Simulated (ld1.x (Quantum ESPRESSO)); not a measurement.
# Ce: generating and testing a TM potential, part 2 of 2

Do these settings give a usable potential? It is generated, then checked for transferability, scattering, ghosts and hardness.

ld1.x (Quantum ESPRESSO) 7.5; PBEsol, scalar-relativistic. Step numbers count through all parts.

### Step 3. Testing the new file in other configurations

Ce.test.in reads:

```
 &input
   title='Ce', zed=58., rel=1, dft='PBESOL', iswitch=2,
   config='[Xe] 4f1 5d1 6s1.5 6p0'
 /
 &test
   file_pseudo='Ce.UPF', nconf=8,
   configts(1)='4f1 5d1 6s1.5 6p0',
   configts(2)='4f1 5d1 6s2 6p0',
   configts(3)='4f1 5d1 6s1 6p0',
   configts(4)='4f1 5d1 6s0 6p0',
   configts(5)='4f2 5d0 6s2 6p0',
   configts(6)='4f2 5d1 6s0 6p0',
   configts(7)='4f0 5d1 6s2 6p0',
   configts(8)='4f1 5d1 6s0 6p2'
 /
```

Run with:

```sh
$ ld1.x < Ce.test.in > Ce.test.out
```

Ce.test.out, the pseudopotential blocks, each with the warnings that came before it:

```text
     Warning: convergence not achieved
     ---------------------- Testing the pseudopotential ----------------------

     Ce
     scalar relativistic calculation

     atomic number is 58.00   valence charge is  4.00
     dft =PBESOL   lsd =0 sic =0 latt =0  beta=0.20 tr2=1.0E-14
     mesh =1255 r(mesh) = 100.94310 xmin = -7.00 dx = 0.01250

     n l     nl             e AE (Ry)        e PS (Ry)    De AE-PS (Ry)
     4 3     4F   1( 1.00)       -0.60641       -0.60640       -0.00000
     3 2     5D   1( 1.00)       -0.42070       -0.42070        0.00000
     1 0     6S   1( 1.50)       -0.44719       -0.44719        0.00000
     2 1     6P   1( 0.00)       -0.24410       -0.24410       -0.00000

     eps = 1.3E-10  iter =201

     Etot =  -17714.018638 Ry,   -8857.009319 Ha, -241011.501569 eV
     Etotps =    -5.226747 Ry,      -2.613373 Ha,     -71.113512 eV

     Ekin =      20.092436 Ry,      10.046218 Ha,     273.371518 eV
     Encl =     -11.867815 Ry,      -5.933907 Ha,    -161.469845 eV
     Ehrt =       3.970683 Ry,       1.985342 Ha,      54.023897 eV
     Ecxc =      -1.502281 Ry,      -0.751141 Ha,     -20.439576 eV
     Epseu=     -15.919770 Ry,      -7.959885 Ha,    -216.599506 eV

     ---------------------- End of pseudopotential test ----------------------

     Warning: convergence not achieved
     ---------------------- Testing the pseudopotential ----------------------

     Ce
     scalar relativistic calculation

     atomic number is 58.00   valence charge is  4.00
     dft =PBESOL   lsd =0 sic =0 latt =0  beta=0.20 tr2=1.0E-14
     mesh =1255 r(mesh) = 100.94310 xmin = -7.00 dx = 0.01250

     n l     nl             e AE (Ry)        e PS (Ry)    De AE-PS (Ry)
     4 3     4F   1( 1.00)       -0.39859       -0.40620        0.00761  !
     3 2     5D   1( 1.00)       -0.22586       -0.22762        0.00177
     1 0     6S   1( 2.00)       -0.27709       -0.27733        0.00024
     2 1     6P   1( 0.00)       -0.09807       -0.09798       -0.00009

     eps = 6.6E-09  iter =201

     Etot =  -17714.199227 Ry,   -8857.099613 Ha, -241013.958600 eV
     Etotps =    -5.407454 Ry,      -2.703727 Ha,     -73.572166 eV
     dEtot_ae =      -0.180588 Ry
     dEtot_ps =      -0.180708 Ry,   Delta E=       0.000119 Ry

     Ekin =      20.087912 Ry,      10.043956 Ha,     273.309961 eV
     Encl =     -12.671087 Ry,      -6.335543 Ha,    -172.398916 eV
     Ehrt =       4.701405 Ry,       2.350703 Ha,      63.965875 eV
     Ecxc =      -1.638050 Ry,      -0.819025 Ha,     -22.286810 eV
     Epseu=     -15.887634 Ry,      -7.943817 Ha,    -216.162276 eV

     ---------------------- End of pseudopotential test ----------------------

     Warning: convergence not achieved
     ---------------------- Testing the pseudopotential ----------------------

     Ce
     scalar relativistic calculation

     atomic number is 58.00   valence charge is  4.00
     dft =PBESOL   lsd =0 sic =0 latt =0  beta=0.20 tr2=1.0E-14
     mesh =1255 r(mesh) = 100.94310 xmin = -7.00 dx = 0.01250

     n l     nl             e AE (Ry)        e PS (Ry)    De AE-PS (Ry)
     4 3     4F   1( 1.00)       -0.83377       -0.82073       -0.01304  !
     3 2     5D   1( 1.00)       -0.63096       -0.62646       -0.00450
     1 0     6S   1( 1.00)       -0.62599       -0.62462       -0.00137
     2 1     6P   1( 0.00)       -0.39981       -0.39933       -0.00047

     eps = 5.0E-10  iter =201

     Etot =  -17713.750676 Ry,   -8856.875338 Ha, -241007.855756 eV
     Etotps =    -4.958985 Ry,      -2.479492 Ha,     -67.470422 eV
     dEtot_ae =       0.267962 Ry
     dEtot_ps =       0.267762 Ry,   Delta E=       0.000200 Ry

     Ekin =      20.082961 Ry,      10.041480 Ha,     273.242599 eV
     Encl =     -11.003678 Ry,      -5.501839 Ha,    -149.712664 eV
     Ehrt =       3.288201 Ry,       1.644101 Ha,      44.738258 eV
     Ecxc =      -1.366102 Ry,      -0.683051 Ha,     -18.586759 eV
     Epseu=     -15.960367 Ry,      -7.980184 Ha,    -217.151856 eV

     ---------------------- End of pseudopotential test ----------------------

     Warning: n=1, l=0 expected 0 nodes, found 1
     ---------------------- Testing the pseudopotential ----------------------

     Ce
     scalar relativistic calculation

     atomic number is 58.00   valence charge is  4.00
     dft =PBESOL   lsd =0 sic =0 latt =0  beta=0.20 tr2=1.0E-14
     mesh =1255 r(mesh) = 100.94310 xmin = -7.00 dx = 0.01250

     n l     nl             e AE (Ry)        e PS (Ry)    De AE-PS (Ry)
     4 3     4F   1( 1.00)       -1.33911       -1.33395       -0.00516  !
     3 2     5D   1( 1.00)       -1.08906       -1.07991       -0.00915  !
     1 0     6S   1( 0.00)       -1.00138       -1.00138        0.00000
     2 1     6P   1( 0.00)       -0.72863       -0.71804       -0.01059  !

     eps = 1.3E-15  iter =  9

     Etot =  -17712.939444 Ry,   -8856.469722 Ha, -240996.818376 eV
     Etotps =    -4.152318 Ry,      -2.076159 Ha,     -56.495158 eV
     dEtot_ae =       1.079195 Ry
     dEtot_ps =       1.074429 Ry,   Delta E=       0.004766 Ry

     Ekin =      20.241673 Ry,      10.120837 Ha,     275.401992 eV
     Encl =      -8.922217 Ry,      -4.461109 Ha,    -121.392949 eV
     Ehrt =       2.055149 Ry,       1.027574 Ha,      27.961724 eV
     Ecxc =      -1.093567 Ry,      -0.546784 Ha,     -14.878741 eV
     Epseu=     -16.433355 Ry,      -8.216677 Ha,    -223.587185 eV

     ---------------------- End of pseudopotential test ----------------------

     BEWARE! Errors in PS-KS equations
     Warning: n=2, l=1 expected 0 nodes, found 2
     Warning: n=3, l=2 expected 0 nodes, found 1
     Warning: n=4, l=3 expected 0 nodes, found 1
     ---------------------- Testing the pseudopotential ----------------------

     Ce
     scalar relativistic calculation

     atomic number is 58.00   valence charge is  4.00
     dft =PBESOL   lsd =0 sic =0 latt =0  beta=0.20 tr2=1.0E-14
     mesh =1255 r(mesh) = 100.94310 xmin = -7.00 dx = 0.01250

     n l     nl             e AE (Ry)        e PS (Ry)    De AE-PS (Ry)
     4 3     4F   1( 2.00)       -0.04810       -0.00039       -0.04771  !
     3 2     5D   1( 0.00)       -0.15630       -0.15630        0.00000
     1 0     6S   1( 2.00)       -0.25279       -0.25279        0.00000
     2 1     6P   1( 0.00)       -0.09150       -0.09150        0.00000

     eps = 1.9E-15  iter = 30

     Etot =  -17714.224014 Ry,   -8857.112007 Ha, -241014.295844 eV
     Etotps =    -0.506356 Ry,      -0.253178 Ha,      -6.889318 eV
     dEtot_ae =      -0.205375 Ry
     dEtot_ps =       4.720391 Ry,   Delta E=      -4.925767 Ry

     Ekin =      -0.506356 Ry,      -0.253178 Ha,      -6.889318 eV
     Encl =       0.000000 Ry,       0.000000 Ha,       0.000000 eV
     Ehrt =       0.000000 Ry,       0.000000 Ha,       0.000000 eV
     Ecxc =       0.000000 Ry,       0.000000 Ha,       0.000000 eV

     ---------------------- End of pseudopotential test ----------------------

     ---------------------- Testing the pseudopotential ----------------------

     Ce
     scalar relativistic calculation

     atomic number is 58.00   valence charge is  4.00
     dft =PBESOL   lsd =0 sic =0 latt =0  beta=0.20 tr2=1.0E-14
     mesh =1255 r(mesh) = 100.94310 xmin = -7.00 dx = 0.01250

     n l     nl             e AE (Ry)        e PS (Ry)    De AE-PS (Ry)
     4 3     4F   1( 2.00)       -0.33635       -0.24974       -0.08661  !
     3 2     5D   1( 1.00)       -0.44976       -0.42281       -0.02695  !
     1 0     6S   1( 0.00)       -0.51722       -0.51722        0.00000
     2 1     6P   1( 0.00)       -0.32375       -0.33532        0.01157  !

     eps = 2.4E-16  iter = 12

     Etot =  -17713.751980 Ry,   -8856.875990 Ha, -241007.873503 eV
     Etotps =    -4.905674 Ry,      -2.452837 Ha,     -66.745094 eV
     dEtot_ae =       0.266658 Ry
     dEtot_ps =       0.321073 Ry,   Delta E=      -0.054415 Ry

     Ekin =      33.401877 Ry,      16.700939 Ha,     454.455695 eV
     Encl =     -13.102629 Ry,      -6.551315 Ha,    -178.270352 eV
     Ehrt =       4.522965 Ry,       2.261483 Ha,      61.538074 eV
     Ecxc =      -1.850680 Ry,      -0.925340 Ha,     -25.179784 eV
     Epseu=     -27.877207 Ry,     -13.938604 Ha,    -379.288727 eV

     ---------------------- End of pseudopotential test ----------------------

     BEWARE! Errors in PS-KS equations
     ---------------------- Testing the pseudopotential ----------------------

     Ce
     scalar relativistic calculation

     atomic number is 58.00   valence charge is  4.00
     dft =PBESOL   lsd =0 sic =0 latt =0  beta=0.20 tr2=1.0E-14
     mesh =1255 r(mesh) = 100.94310 xmin = -7.00 dx = 0.01250

     n l     nl             e AE (Ry)        e PS (Ry)    De AE-PS (Ry)
     4 3     4F   1( 0.00)       -1.47260       -1.47260        0.00000
     3 2     5D   1( 1.00)       -0.84097       -1.10652        0.26555  !
     1 0     6S   1( 2.00)       -0.73035       -0.73035        0.00000
     2 1     6P   1( 0.00)       -0.46901       -0.46901        0.00000

     eps = 7.1E-28  iter =  6

     Etot =  -17713.281673 Ry,   -8856.640837 Ha, -241001.474649 eV
     Etotps =    -2.567224 Ry,      -1.283612 Ha,     -34.928860 eV
     dEtot_ae =       0.736965 Ry
     dEtot_ps =       2.659523 Ry,   Delta E=      -1.922558 Ry

     Ekin =      -2.567224 Ry,      -1.283612 Ha,     -34.928860 eV
     Encl =       0.000000 Ry,       0.000000 Ha,       0.000000 eV
     Ehrt =       0.000000 Ry,       0.000000 Ha,       0.000000 eV
     Ecxc =       0.000000 Ry,       0.000000 Ha,       0.000000 eV

     ---------------------- End of pseudopotential test ----------------------

     ---------------------- Testing the pseudopotential ----------------------

     Ce
     scalar relativistic calculation

     atomic number is 58.00   valence charge is  4.00
     dft =PBESOL   lsd =0 sic =0 latt =0  beta=0.20 tr2=1.0E-14
     mesh =1255 r(mesh) = 100.94310 xmin = -7.00 dx = 0.01250

     n l     nl             e AE (Ry)        e PS (Ry)    De AE-PS (Ry)
     4 3     4F   1( 1.00)       -0.55973       -0.57031        0.01058  !
     3 2     5D   1( 1.00)       -0.35132       -0.35112       -0.00020
     1 0     6S   1( 0.00)       -0.36129       -0.36008       -0.00122
     2 1     6P   1( 2.00)       -0.16925       -0.16829       -0.00096

     eps = 3.3E-15  iter =  9

     Etot =  -17713.828160 Ry,   -8856.914080 Ha, -241008.909977 eV
     Etotps =    -5.036461 Ry,      -2.518231 Ha,     -68.524543 eV
     dEtot_ae =       0.190478 Ry
     dEtot_ps =       0.190286 Ry,   Delta E=       0.000193 Ry

     Ekin =      20.351430 Ry,      10.175715 Ha,     276.895306 eV
     Encl =     -11.983390 Ry,      -5.991695 Ha,    -163.042332 eV
     Ehrt =       4.224820 Ry,       2.112410 Ha,      57.481600 eV
     Ecxc =      -1.514151 Ry,      -0.757076 Ha,     -20.601076 eV
     Epseu=     -16.115169 Ry,      -8.057584 Ha,    -219.258041 eV

     ---------------------- End of pseudopotential test ----------------------
```

2 tests gave no usable energy difference (4f2 5d0 6s2 6p0; 4f0 5d1 6s2 6p0).

The tests as a table, with energies relative to 4f1 5d1 6s1.5 6p0. A star marks tests that logged a warning.

| valence configuration | charge | ΔE all-electron (eV) | error AE − PS (meV) |
| --- | --- | --- | --- |
| 4f1 5d1 6s2 6p0 * | 0 | -2.457 | +1.6 |
| 4f1 5d1 6s1 6p0 * | +1 | 3.646 | +2.7 |
| 4f1 5d1 6s0 6p0 * | +2 | 14.683 | +65 |
| 4f2 5d1 6s0 6p0 | +1 | 3.628 | -740 |
| 4f1 5d1 6s0 6p2 | 0 | 2.592 | +2.6 |

### Step 4. Logarithmic derivatives

Taken from the files of the generation run. The phase is arctan(r·u′/u) with u = r·R, unwrapped, with energies in Ry. A pole is an energy at which the radial function vanishes at the test radius. The pseudo phase is shifted by a multiple of π to meet the all-electron one at the reference energy. Levels narrower than the energy grid can be missing from the poles. The last column is the largest difference on the grid between −1 and +1 Ry.

| channel | radius (bohr) | reference (Ry) | poles AE | poles PS | window around the reference with phases within 0.05 rad (Ry) | largest difference near zero (rad) |
| --- | --- | --- | --- | --- | --- | --- |
| s | 4.14 | -0.45 | 0.35, 4.05 | -0.29, 0.41, 3.40 | below -0.3 | 3.126 |
| p | 4.14 | -0.24 | -1.90, 1.02, 4.92 | 0.34, 1.62, 4.99 | -1.8 to -0.1 | 2.942 |
| d | 4.14 | -0.42 | -0.23, 2.32 | -0.23, 2.47 | below 0.6 | 0.178 |
| f | 4.14 | -0.61 | -0.60, 1.44, 4.30 | -0.60, 1.79 | below 0.2 | 0.444 |

Phases (rad) along the scan:

```
E (Ry)    s AE    s PS    d AE    d PS
 -3.00   1.415   1.410   1.423   1.423
 -2.52   1.392   1.390   1.408   1.408
 -2.04   1.361   1.358   1.385   1.385
 -1.56   1.306   1.302   1.350   1.350
 -1.08   1.174   1.166   1.275   1.275
 -0.60   0.355   0.340   0.771   0.773
 -0.12  -1.345  -4.457  -1.661  -1.659
  0.36  -1.573  -4.699  -1.931  -1.918
  0.84  -1.683  -4.809  -3.060  -2.882
  1.32  -1.820  -4.946  -4.414  -4.366
  1.80  -2.323  -5.572  -4.620  -4.598
  2.28  -4.196  -7.508  -4.706  -4.688
  2.76  -4.534  -7.748  -4.770  -4.747
  3.24  -4.633  -7.833  -4.845  -4.807
  3.72  -4.685  -7.893  -5.010  -4.900
  4.20  -4.723  -7.965  -6.272  -5.203
  4.68  -4.759  -8.142  -7.571  -7.181
```

### Step 5. Plane-wave convergence, by spherical Bessel functions

This step uses the generator's waves and projectors in a separate script. Basis: spherical Bessel functions vanishing at 20 bohr, q² up to the cutoff; potential fixed at the reference.

All-electron valence levels (Ry): 6s -0.4472, 6p -0.2441, 5d -0.4207, 4f -0.6064. The lowest levels of each channel (Ry) by cutoff; the last column sums, over occupied levels, occupation times the distance from the level at 400 Ry. A positive value at high cutoff is not a bound level.

```
cutoff (Ry)     s #1     p #1     d #1     f #1  Σ f·Δε (mRy)
          8  -0.4470  -0.2440  -0.3978   0.0109         640.4
         15  -0.4472  -0.2441  -0.4204   0.0109         617.6
         25  -0.4472  -0.2441  -0.4207   0.0109         617.3
         40  -0.4472  -0.2441  -0.4207   0.0108         617.2
         60  -0.4472  -0.2441  -0.4207   0.0102         616.6
         90  -0.4472  -0.2441  -0.4207  -0.4587         147.7
        120  -0.4472  -0.2441  -0.4207  -0.5995           6.9
        140  -0.4472  -0.2441  -0.4207  -0.6055           1.0
        180  -0.4472  -0.2441  -0.4207  -0.6061           0.3
        400  -0.4472  -0.2441  -0.4207  -0.6064           0.0
```

The sum stays within 10 mRy from 120 Ry and within 1 mRy from 140 Ry. The sum leaves out empty levels, which can need more. Ghost test: no level below the all-electron spectrum of its channel (s, p, d, f tested).

### Step 6. Results

This closing draws on all 2 parts.

```
                                                quantity                                                                     value
               cutoffs for 10 and 1 mRy, occupied levels                                                         120 Ry and 140 Ry
                                            bound ghosts  none below the valence levels; a pole at negative energy in s is suspect
                            largest test error (AE − PS)                          -740 meV, for 4f2 5d1 6s0 6p0 (2 tests unsolved)
largest phase difference near zero energy, channels read                                                                 3.126 rad
```

**Reading.** By total energies transferability is poor: the largest error is 740 meV on 3.6 eV, for 4f2 5d1 6s0 6p0. Of the tests 2 gave no usable energy difference, which is a warning in itself. The potential is hard: the looser tolerance needs 120 Ry. The slowest occupied level is 4f: taken alone it needs 140 Ry to come within 1 mRy, against 15 Ry for 5d. The ghost test, which looks below the valence levels, finds nothing, but the pseudo curve has an extra pole at negative energy (s at -0.29 Ry): a spurious bound state among the atom's levels is likely, and the file can't be cleared. Near zero energy the largest phase difference among the channels read is 3.13 rad, in the s channel. A step near π is an extra or missing state, not a misfit of shape. The pseudo curves have poles with no partner nearby in the atom's: s at -0.29 Ry, p at 0.34 Ry. At positive energy that is a spurious or a displaced resonance. These are tests on the free atom; a crystal test is still owed.

The calculation behind this took 3.5 s (wall time) on one thread of Arm Neoverse V1. The machine was shared with other jobs.
